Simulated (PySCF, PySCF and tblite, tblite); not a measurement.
# C6H10O2Se: a path driven as ring inversion, and NMR exchange, part 2 of 3

PySCF and tblite. Atoms count from 0. The steps go on from the part before.

## Step 11: Saddle search, leg 5

Job settings and geometry (Å):

```
{"job": {"xc": "GFN2-xTB", "basis": "xTB", "kind": "saddle"}, "charge": 0, "multiplicity": 1}
O      0.834207    -1.403702    -1.581931
C      1.299479    -0.828356    -0.636570
C      2.381902     0.196406    -0.664840
Se     1.384186     1.922294    -0.638658
C     -0.203263     1.588531     0.515218
C     -1.366104     0.861938    -0.164356
C     -1.527143    -0.669955     0.005913
C     -0.466924    -1.423583     0.819668
O      0.848638    -0.926845     0.624145
H      2.959936     0.180493    -1.585383
H      3.013046     0.154873     0.220927
H      0.129377     1.124866     1.440758
H     -0.509640     2.614235     0.738378
H     -2.284690     1.330406     0.195365
H     -1.307975     1.078717    -1.233806
H     -1.562013    -1.116669    -0.987579
H     -2.483538    -0.877078     0.489299
H     -0.634644    -1.321874     1.894311
H     -0.504838    -2.484695     0.549143
```

The log of the run:

```text
step      E/eV     max force
  0    -795.92125   0.0351
  1    -795.91819   0.0763
  2    -795.92082   0.0315
  3    -795.91894   0.0387
  4    -795.91665   0.0650
  5    -795.91587   0.0524
  6    -795.91605   0.0000
lowest wavenumbers (cm-1): -113.3 78.1 124.4 162.8 214.9 237.0
```

Point group C1; 1 imaginary mode, 113i cm⁻¹, carried by C5, H14, C6, H13. Steps downhill from it reached both ends.

## Step 12: Shieldings, start: PBE0/pcSseg-1

Job settings and geometry (Å):

```
{"job": {"kind": "nmr", "xc": "PBE0", "basis": "pcSseg-1", "pop": false}, "charge": 0, "multiplicity": 1}
O      1.642317    -1.364883     1.143571
C      1.492454    -0.868915     0.058991
C      2.389356     0.150073    -0.558503
Se     1.669609     1.856900     0.165759
C     -0.260011     1.656144    -0.235370
C     -1.062785     0.802548     0.756503
C     -1.732877    -0.413720     0.104995
C     -0.751603    -1.570694    -0.109093
O      0.425835    -1.071527    -0.732418
H      2.320788     0.171079    -1.644451
H      3.415616     0.075659    -0.207415
H     -0.619978     2.686574    -0.243998
H     -0.320747     1.264888    -1.251232
H     -0.421860     0.460112     1.572421
H     -1.839718     1.424653     1.204221
H     -2.164283    -0.118337    -0.853476
H     -2.541156    -0.773637     0.743186
H     -0.475344    -2.026402     0.847427
H     -1.175416    -2.331264    -0.768581
```

The log of the run:

```text
coarse grid: 73496 points
cycle   1  E = -2785.4812088594  dE =  3.493e-01  |g| = 1.107e+00  |ddm| = 4.051e+00
cycle   2  E = -2785.1409078176  dE =  3.403e-01  |g| = 1.668e+00  |ddm| = 1.758e+00
cycle   3  E = -2785.6143135777  dE = -4.734e-01  |g| = 3.966e-01  |ddm| = 1.413e+00
cycle   4  E = -2785.6387420793  dE = -2.443e-02  |g| = 1.552e-01  |ddm| = 3.327e-01
cycle   5  E = -2785.6428094290  dE = -4.067e-03  |g| = 3.046e-02  |ddm| = 1.150e-01
cycle   6  E = -2785.6429533001  dE = -1.439e-04  |g| = 8.692e-03  |ddm| = 2.477e-02
cycle   7  E = -2785.6429693758  dE = -1.608e-05  |g| = 2.203e-03  |ddm| = 9.105e-03
cycle   8  E = -2785.6429706494  dE = -1.274e-06  |g| = 5.345e-04  |ddm| = 2.677e-03
final grid: 156464 points
cycle   9  E = -2785.6429714456  dE = -4.181e-08  |g| = 7.820e-04  |ddm| = 2.653e-03
cycle  10  E = -2785.6429712369  dE =  2.087e-07  |g| = 1.273e-03  |ddm| = 1.731e-03
cycle  11  E = -2785.6429715811  dE = -3.442e-07  |g| = 1.864e-04  |ddm| = 1.042e-03
cycle  12  E = -2785.6429715882  dE = -7.088e-09  |g| = 2.429e-05  |ddm| = 1.546e-04
cycle  13  E = -2785.6429715883  dE = -9.641e-11  |g| = 6.660e-06  |ddm| = 2.472e-05
converged SCF energy = -2785.6429715883

GIAO shielding tensors (ppm)
atom      isotropic    diamagn.    paramagn.     s11        s22        s33       span
  0 O      -88.901     401.758    -490.658   -356.345   -225.424    315.068    671.413
  1 C        7.751     249.746    -241.995   -100.776     47.958     76.071    176.847
  2 C      151.321     249.693     -98.371    138.877    145.431    169.656     30.779
  3 Se    1292.877    2996.442   -1703.565   1041.090   1226.562   1610.979    569.889
  4 C      149.311     246.397     -97.086    133.843    148.485    165.604     31.761
  5 C      154.091     248.306     -94.215    129.752    160.636    171.885     42.133
  6 C      147.301     248.555    -101.254    131.087    147.046    163.770     32.684
  7 C      121.357     244.770    -123.414     81.614    123.987    158.469     76.855
  8 O      129.293     403.966    -274.673    -30.058    193.968    223.969    254.027
  9 H       28.133      29.279      -1.146     24.541     25.752     34.107      9.566
 10 H       29.008      28.612       0.396     24.640     25.570     36.813     12.173
 11 H       28.934      29.751      -0.817     21.819     28.576     36.408     14.589
 12 H       28.690      30.690      -2.000     24.722     28.278     33.070      8.348
 13 H       29.660      31.327      -1.667     27.129     29.977     31.874      4.746
 14 H       29.482      30.539      -1.056     23.975     28.648     35.825     11.850
 15 H       29.649      30.721      -1.072     25.951     28.325     34.670      8.719
 16 H       30.043      29.899       0.143     25.089     27.598     37.442     12.353
 17 H       26.105      30.337      -4.233     21.783     26.519     30.013      8.230
 18 H       27.872      28.622      -0.750     22.901     26.622     34.093     11.192
```

Run time: 39 s. Hardware: 1 thread of AMD EPYC 7B13, shared host; peak memory 1.1 GiB.

In short: HOMO -6.31 eV, LUMO -0.50 eV; dipole 2.89 D.

## Step 13: Shieldings, saddle of leg 3: PBE0/pcSseg-1

Job settings and geometry (Å):

```
{"job": {"kind": "nmr", "xc": "PBE0", "basis": "pcSseg-1", "pop": false}, "charge": 0, "multiplicity": 1}
O      1.933868    -1.873832    -1.506053
C      1.482795    -1.303928    -0.554137
C      1.957497     0.072479    -0.153551
Se     1.201045     1.462099    -1.344259
C     -0.378306     2.011557    -0.259196
C     -0.947187     0.902429     0.607271
C     -1.263262    -0.379201    -0.176905
C     -0.741678    -1.646088     0.492755
O      0.638939    -1.949831     0.291270
H      3.032253     0.119081    -0.335371
H      1.740149     0.330233     0.880563
H     -0.072812     2.862005     0.352920
H     -1.109047     2.352071    -0.994962
H     -0.250226     0.677863     1.416871
H     -1.855506     1.283757     1.080073
H     -0.837762    -0.318476    -1.183034
H     -2.342182    -0.487979    -0.292285
H     -0.898315    -1.602218     1.576806
H     -1.290262    -2.512022     0.101223
```

The log of the run:

```text
coarse grid: 73496 points
cycle   1  E = -2785.4418930808  dE =  3.342e-01  |g| = 1.140e+00  |ddm| = 4.055e+00
cycle   2  E = -2785.0396046654  dE =  4.023e-01  |g| = 1.780e+00  |ddm| = 1.903e+00
cycle   3  E = -2785.5913449463  dE = -5.517e-01  |g| = 3.968e-01  |ddm| = 1.519e+00
cycle   4  E = -2785.6162842759  dE = -2.494e-02  |g| = 1.492e-01  |ddm| = 3.366e-01
cycle   5  E = -2785.6199875272  dE = -3.703e-03  |g| = 3.276e-02  |ddm| = 1.198e-01
cycle   6  E = -2785.6201540340  dE = -1.665e-04  |g| = 9.681e-03  |ddm| = 2.759e-02
cycle   7  E = -2785.6201732291  dE = -1.920e-05  |g| = 2.494e-03  |ddm| = 1.021e-02
cycle   8  E = -2785.6201748216  dE = -1.593e-06  |g| = 6.464e-04  |ddm| = 3.063e-03
final grid: 156464 points
cycle   9  E = -2785.6203033720  dE =  1.994e-08  |g| = 1.014e-03  |ddm| = 2.712e-03
cycle  10  E = -2785.6203029857  dE =  3.863e-07  |g| = 1.756e-03  |ddm| = 2.103e-03
cycle  11  E = -2785.6203035811  dE = -5.954e-07  |g| = 2.317e-04  |ddm| = 1.289e-03
cycle  12  E = -2785.6203035928  dE = -1.172e-08  |g| = 2.172e-05  |ddm| = 1.949e-04
cycle  13  E = -2785.6203035929  dE = -8.276e-11  |g| = 6.183e-06  |ddm| = 2.049e-05
converged SCF energy = -2785.6203035929

GIAO shielding tensors (ppm)
atom      isotropic    diamagn.    paramagn.     s11        s22        s33       span
  0 O     -206.531     398.670    -605.201   -525.573   -356.855    262.833    788.406
  1 C        5.698     246.805    -241.107   -108.407     55.903     69.596    178.003
  2 C      156.282     249.335     -93.053    136.749    157.290    174.807     38.058
  3 Se    1542.508    2997.282   -1454.774   1192.974   1342.818   2091.731    898.757
  4 C      150.959     245.342     -94.383    118.530    162.384    171.962     53.432
  5 C      157.479     248.500     -91.021    141.750    155.875    174.813     33.063
  6 C      156.180     250.636     -94.456    145.305    152.276    170.957     25.652
  7 C      110.204     241.679    -131.475     83.733    100.029    146.850     63.117
  8 O      149.304     398.378    -249.074     10.136    147.495    290.281    280.145
  9 H       28.583      28.604      -0.021     22.998     26.547     36.204     13.205
 10 H       28.862      30.614      -1.752     25.877     26.644     34.067      8.190
 11 H       28.359      28.727      -0.368     20.829     27.516     36.732     15.904
 12 H       29.213      29.346      -0.133     23.542     27.071     37.025     13.483
 13 H       30.096      32.319      -2.222     27.336     28.487     34.466      7.130
 14 H       29.319      30.010      -0.691     24.108     27.521     36.328     12.220
 15 H       28.930      31.055      -2.126     24.938     29.885     31.966      7.029
 16 H       29.836      30.766      -0.930     24.496     28.092     36.921     12.425
 17 H       27.426      28.842      -1.416     23.314     27.040     31.925      8.611
 18 H       27.036      28.066      -1.030     21.234     27.120     32.754     11.520
```

It took 48 s on 1 thread of AMD EPYC 7B13, shared host; peak memory 1.1 GiB.

In short: HOMO -6.43 eV, LUMO -0.75 eV; dipole 4.93 D.

The fields below are evaluated on a grid from the run's orbitals.

Frontier orbitals at PBE0/pcSseg-1, with the share of their density that lies nearest to each atom:

```tsv
orbital	energy (eV)	lies on
HOMO	-6.43	Se3 75 %
LUMO	-0.75	C1 29 %; Se3 24 %; O0 20 %
```

ELF in a plane through or near 7 of the atoms.

Ten even steps from ' ' (0.00) to '@' (1.00):
```
                                                        
                                                        
                      ..::..                            
                  ..--****==::  ..**%%##..              
                    ::**##==::..##@@@@@@%%              
          ::++**::  ..==**==::--%%@@@@@@**              
        ..%%@@@@@@**::::----++++..**%%++                
        ..%%@@@@@@%%++::....++**::++##==::..            
          --**%%##**++--    ::++**%%%%++==::..          
              ..==%%%%**--      ..--++==::              
            ..++##--++..++::    --######++..            
          ==@@@@@@@@++****--====**##--**%%**--          
          ++@@@@@@%%++====++##--::######%%**--          
            --##++..  ....--++--..==::  ....            
                            ::==**##**..                
                              ::++####--                
                                ..::::                  
                                                        
                                                        
                                                        
```
The map spans 10.8 Å across and 10.3 Å up, centred on the molecule. Atoms in the plane (x, y in Å): C2 (1.1, 1.6), C5 (-1.3, -0.4), C7 (0.9, -1.6), O8 (1.9, -0.7), H9 (1.7, 2.5), H11 (-2.4, 1.5), H14 (-2.2, -1.0).

On the surface of density 0.002 e/bohr³ the electrostatic potential runs from -1.85 V near O0 to 1.22 V near H10.

## Step 14: Single-point energy, minimum 1: PBE0/pcSseg-1

Job settings and geometry (Å):

```
{"job": {"kind": "sp", "xc": "PBE0", "basis": "pcSseg-1", "pop": false}, "charge": 0, "multiplicity": 1}
O      1.620024    -1.219201     1.282743
C      1.462561    -0.875521     0.141610
C      2.273782     0.172199    -0.565026
Se     0.984685     1.310665    -1.531588
C     -0.302733     1.806087    -0.106037
C     -0.996935     0.720330     0.715721
C     -1.630846    -0.429714    -0.082730
C     -0.745021    -1.679585    -0.085189
O      0.497428    -1.320618    -0.670336
H      2.908159    -0.263336    -1.337024
H      2.877286     0.748872     0.136422
H      0.226487     2.486781     0.565006
H     -1.041970     2.383445    -0.668924
H     -0.301184     0.313739     1.450878
H     -1.779442     1.234307     1.281231
H     -1.784909    -0.112605    -1.116214
H     -2.597414    -0.698463     0.343706
H     -0.579466    -2.052932     0.930838
H     -1.174534    -2.468172    -0.705522
```

The log of the run:

```text
coarse grid: 73496 points
cycle   1  E = -2785.4735148313  dE =  3.714e-01  |g| = 1.106e+00  |ddm| = 4.080e+00
cycle   2  E = -2785.1576418155  dE =  3.159e-01  |g| = 1.635e+00  |ddm| = 1.714e+00
cycle   3  E = -2785.6074569011  dE = -4.498e-01  |g| = 3.883e-01  |ddm| = 1.354e+00
cycle   4  E = -2785.6311473497  dE = -2.369e-02  |g| = 1.553e-01  |ddm| = 3.492e-01
cycle   5  E = -2785.6352226627  dE = -4.075e-03  |g| = 3.040e-02  |ddm| = 1.157e-01
cycle   6  E = -2785.6353514332  dE = -1.288e-04  |g| = 8.769e-03  |ddm| = 2.299e-02
cycle   7  E = -2785.6353678969  dE = -1.646e-05  |g| = 2.063e-03  |ddm| = 9.757e-03
cycle   8  E = -2785.6353689816  dE = -1.085e-06  |g| = 5.512e-04  |ddm| = 2.594e-03
final grid: 156464 points
cycle   9  E = -2785.6354104212  dE = -5.136e-08  |g| = 8.242e-04  |ddm| = 2.883e-03
cycle  10  E = -2785.6354101614  dE =  2.598e-07  |g| = 1.403e-03  |ddm| = 1.989e-03
cycle  11  E = -2785.6354105719  dE = -4.105e-07  |g| = 2.073e-04  |ddm| = 1.189e-03
cycle  12  E = -2785.6354105804  dE = -8.511e-09  |g| = 2.281e-05  |ddm| = 1.595e-04
cycle  13  E = -2785.6354105805  dE = -1.028e-10  |g| = 7.598e-06  |ddm| = 2.593e-05
converged SCF energy = -2785.6354105805
```

Wall time 19 s (1 thread of AMD EPYC 7B13, shared host); peak memory 0.92 GiB.

Key values: HOMO -6.08 eV, LUMO -0.40 eV; dipole 1.91 D.

**Single-point energy, saddle of leg 2: PBE0/pcSseg-1**

Job settings and geometry (Å):

```
{"job": {"kind": "sp", "xc": "PBE0", "basis": "pcSseg-1", "pop": false}, "charge": 0, "multiplicity": 1}
O      2.481837    -2.225568    -0.215320
C      1.676166    -1.356935    -0.380294
C      2.023523     0.107520    -0.253825
Se     0.984470     1.189966    -1.521951
C     -0.350388     1.924909    -0.255711
C     -0.996096     0.912205     0.679656
C     -1.554877    -0.329411    -0.025951
C     -0.685490    -1.582213     0.109109
O      0.411953    -1.637960    -0.798377
H      3.088438     0.240693    -0.449845
H      1.806987     0.478491     0.749148
H      0.143549     2.713856     0.316291
H     -1.100048     2.382142    -0.904683
H     -0.285608     0.604987     1.451426
H     -1.806739     1.433722     1.195440
H     -1.691392    -0.121965    -1.088306
H     -2.529275    -0.578420     0.396318
H     -0.326690    -1.696506     1.138666
H     -1.290321    -2.459515    -0.141792
```

The log of the run:

```text
coarse grid: 73496 points
cycle   1  E = -2785.4441702317  dE =  3.441e-01  |g| = 1.137e+00  |ddm| = 4.077e+00
cycle   2  E = -2785.0586246483  dE =  3.855e-01  |g| = 1.759e+00  |ddm| = 1.885e+00
cycle   3  E = -2785.5956121115  dE = -5.370e-01  |g| = 3.805e-01  |ddm| = 1.470e+00
cycle   4  E = -2785.6185161708  dE = -2.290e-02  |g| = 1.490e-01  |ddm| = 3.405e-01
cycle   5  E = -2785.6222422082  dE = -3.726e-03  |g| = 3.336e-02  |ddm| = 1.233e-01
cycle   6  E = -2785.6224043958  dE = -1.622e-04  |g| = 9.457e-03  |ddm| = 2.670e-02
cycle   7  E = -2785.6224227670  dE = -1.837e-05  |g| = 2.461e-03  |ddm| = 1.026e-02
cycle   8  E = -2785.6224242765  dE = -1.510e-06  |g| = 6.144e-04  |ddm| = 3.078e-03
final grid: 156464 points
cycle   9  E = -2785.6224403814  dE =  5.714e-09  |g| = 1.021e-03  |ddm| = 2.716e-03
cycle  10  E = -2785.6224399350  dE =  4.464e-07  |g| = 1.848e-03  |ddm| = 2.244e-03
cycle  11  E = -2785.6224405929  dE = -6.579e-07  |g| = 2.207e-04  |ddm| = 1.396e-03
cycle  12  E = -2785.6224406036  dE = -1.071e-08  |g| = 2.353e-05  |ddm| = 1.892e-04
cycle  13  E = -2785.6224406037  dE = -9.686e-11  |g| = 7.209e-06  |ddm| = 2.489e-05
converged SCF energy = -2785.6224406037
```

Run time: 19 s. Hardware: 1 thread of AMD EPYC 7B13, shared host; peak memory 0.92 GiB.

Key values: HOMO -6.23 eV, LUMO -0.57 eV; dipole 4.55 D.

[end of part 2 of 3]
